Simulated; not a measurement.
# Ta3AlN4: one candidate of a structure search

Aim: relax a trial structure of Ta3AlN4 and see where it ends.

Computed with an electronic-structure code (DFT PBE, scalar-relativistic, plane waves, PAW, unless a step's input says otherwise).

### Step 1. The starting structure

It takes space group P-6m2 (No. 187, hexagonal). The conventional cell has a = 6.316 Å, b = 6.316 Å, c = 3.099 Å, α = 90.00°, β = 90.00°, γ = 120.00°. Around Ta (site symmetry mm2) lie 6 N at 2.39 Å. Around Al (site symmetry -6m2) lie 6 N at 2.39 Å. N (site symmetry mm2) has 4 Ta at 2.39 Å and 2 Al at 2.39 Å as nearest neighbours. Around N (site symmetry -6m2) lie 6 Ta at 2.39 Å.

Structure file:

```xyz
8
Lattice="6.3155 0.0000 0.0000 -3.1578 5.4694 0.0000 0.0000 0.0000 3.0986" Properties=species:S:1:pos:R:3 pbc="T T T"
Ta   -1.5789    2.7347    1.5493
Ta    3.1578    0.0000    1.5493
Ta    1.5789    2.7347    1.5493
Al    0.0000    0.0000    1.5493
N     3.1578    3.6463    0.0000
N     4.7366    0.9116    0.0000
N     0.0000    3.6463    0.0000
N     1.5789    0.9116    0.0000
```

The start is an ordering of an alloy on its end members' structure types: elements ordered on the sites of the TaN type, Ta/Al on Ta (P-6m2, No. 187).

### Step 2. Probe: one point on a coarse mesh

File input.yaml:

```yaml
crystal:
  lattice:
    - [6.31551048, 0.0, 0.0]
    - [-3.15775524, 5.46939252, 0.0]
    - [0.0, 0.0, 3.09864254]
  atoms:
    - { symbol: Ta, position: [0.0, 0.5, 0.5] }
    - { symbol: Ta, position: [0.5, 0.0, 0.5] }
    - { symbol: Ta, position: [0.5, 0.5, 0.5] }
    - { symbol: Al, position: [0.0, 0.0, 0.5] }
    - { symbol: "N", position: [0.83333333, 0.66666667, 0.0] }
    - { symbol: "N", position: [0.83333333, 0.16666667, 0.0] }
    - { symbol: "N", position: [0.33333333, 0.66666667, 0.0] }
    - { symbol: "N", position: [0.33333333, 0.16666667, 0.0] }
basis:
  ecutwfc: 420
kpoints:
  mp_grid: { grid: [3, 3, 6] }
hamiltonian:
  xc: pbe
scf:
  occupations: { method: gaussian, width: 0.1 }
  lower_state_search: "off"
output:
  forces: true
  stress: true
  eigenvalues: true
```

Launch:

```
> dft run input.yaml --threads 1 --pin off --max-ram 2560MiB --backend cpu --events-out ev --progress --plain --runs-dir out
```

The program printed (excerpt; [...] marks lines left out):

```text
[...]
SCF converged after 8 iterations
Free energy (F): -31873.364155 eV
[...]
E sigma→0 (E₀):  -31873.357909 eV
Entropy (-TS):   -0.012492 eV (-1.562 meV/atom)
Fermi energy:    13.359553 eV
[...]
--- Forces (eV/Å), atoms counted from 1 ---
  atom   1  Ta    -0.51493793    -0.29729955     0.00000000
  atom   2  Ta     0.00000000     0.59459910     0.00000000
  atom   3  Ta     0.51493793    -0.29729955     0.00000000
  atom   4  Al    -0.00000000     0.00000000     0.00000000
  atom   5  N     -0.00000000    -0.89641956     0.00000000
  atom   6  N     -0.77632211     0.44820978     0.00000000
  atom   7  N      0.00000000     0.00000000     0.00000000
  atom   8  N      0.77632211     0.44820978     0.00000000
[...]
--- Stress (GPa, compression-positive) ---
      -37.884970       0.000000       0.000000
        0.000000     -37.884970       0.000000
        0.000000       0.000000     -49.933962
  P = ⅓ Tr σ = -41.9013 GPa (-419.013 kbar)
--- Band table (eV; the first three rows and the last of 12) ---
[...]
```

Wall time 10 s (1 thread of Intel Xeon at 2.50GHz (Skylake/Cascade Lake), shared host); peak memory 0.36 GiB.

Read-out: pressure -41.9 GPa, largest force 0.90 eV/Å, gap on this mesh none (metal). A guess like this is first relaxed loosely on the coarse mesh.

### Step 3. Spin check on a coarse mesh

Changes to input.yaml since step 2:

```diff
@@ -6,5 +6,5 @@
   atoms:
-    - { symbol: Ta, position: [0.0, 0.5, 0.5] }
-    - { symbol: Ta, position: [0.5, 0.0, 0.5] }
-    - { symbol: Ta, position: [0.5, 0.5, 0.5] }
+    - { symbol: Ta, position: [0.0, 0.5, 0.5], spin: 1.0 }
+    - { symbol: Ta, position: [0.5, 0.0, 0.5], spin: 1.0 }
+    - { symbol: Ta, position: [0.5, 0.5, 0.5], spin: 1.0 }
     - { symbol: Al, position: [0.0, 0.0, 0.5] }
@@ -27 +27,4 @@
   eigenvalues: true
+  populations: true
+magnetization:
+  spin_polarized: true
```

Launch:

```
> dft run input.yaml --threads 1 --pin off --max-ram 2560MiB --backend cpu --events-out ev --progress --plain --runs-dir out
```

The program printed (excerpt; [...] marks lines left out):

```text
[...]
SCF converged after 15 iterations
Magnetization: 0.0000 μB (31.0000 up, 31.0000 down)
Absolute magnetization: 0.0000 μB (∫|ρ↑−ρ↓|, with the PAW one-centre terms)
Spin contamination: 0.0000 ħ² per cell (⟨S²⟩ above its minimum at these occupations)
[...]
Free energy (F): -31873.364155 eV
[...]
E sigma→0 (E₀):  -31873.357908 eV
Entropy (-TS):   -0.012493 eV (-1.562 meV/atom)
Fermi energy:    13.359554 eV
[...]
  P = ⅓ Tr σ = -41.9013 GPa (-419.013 kbar)
--- Band table (eV; the first three rows and the last of 24) ---
[...]
--- Löwdin populations: 8 sites ---
  site symbol       q [e]    m [muB]
     0     Ta     12.0512     0.0000
     1     Ta     12.0512     0.0000
     2     Ta     12.0512     0.0000
     3     Al      2.4451     0.0000
     4      N      5.7539     0.0000
     5      N      5.7539     0.0000
     6      N      5.7583    -0.0000
     7      N      5.7539     0.0000
  spilling = 0.006148 (of n_electrons = 62.000000)
```

Run time: 33 s. Hardware: 1 thread of Intel Xeon at 2.50GHz (Skylake/Cascade Lake), shared host; peak memory 0.41 GiB.

Site by site:

```tsv
atom	Löwdin electrons
Ta1	12.05
Ta2	12.05
Ta3	12.05
Al4	2.45
N5	5.75
N6	5.75
N7	5.76
N8	5.75
```

The Löwdin counts miss 0.38 of the 62 electrons, which the atomic orbitals do not span, so they are no charges.

The same cell is solved with trial moments on Ta. The largest site moment that stays is 0.00 μB and the cell's total 0.00 μB. The workflow keeps spin only above 0.25 μB on a site, so the next run goes without spin.

(Part 1 of 3 ends here.)
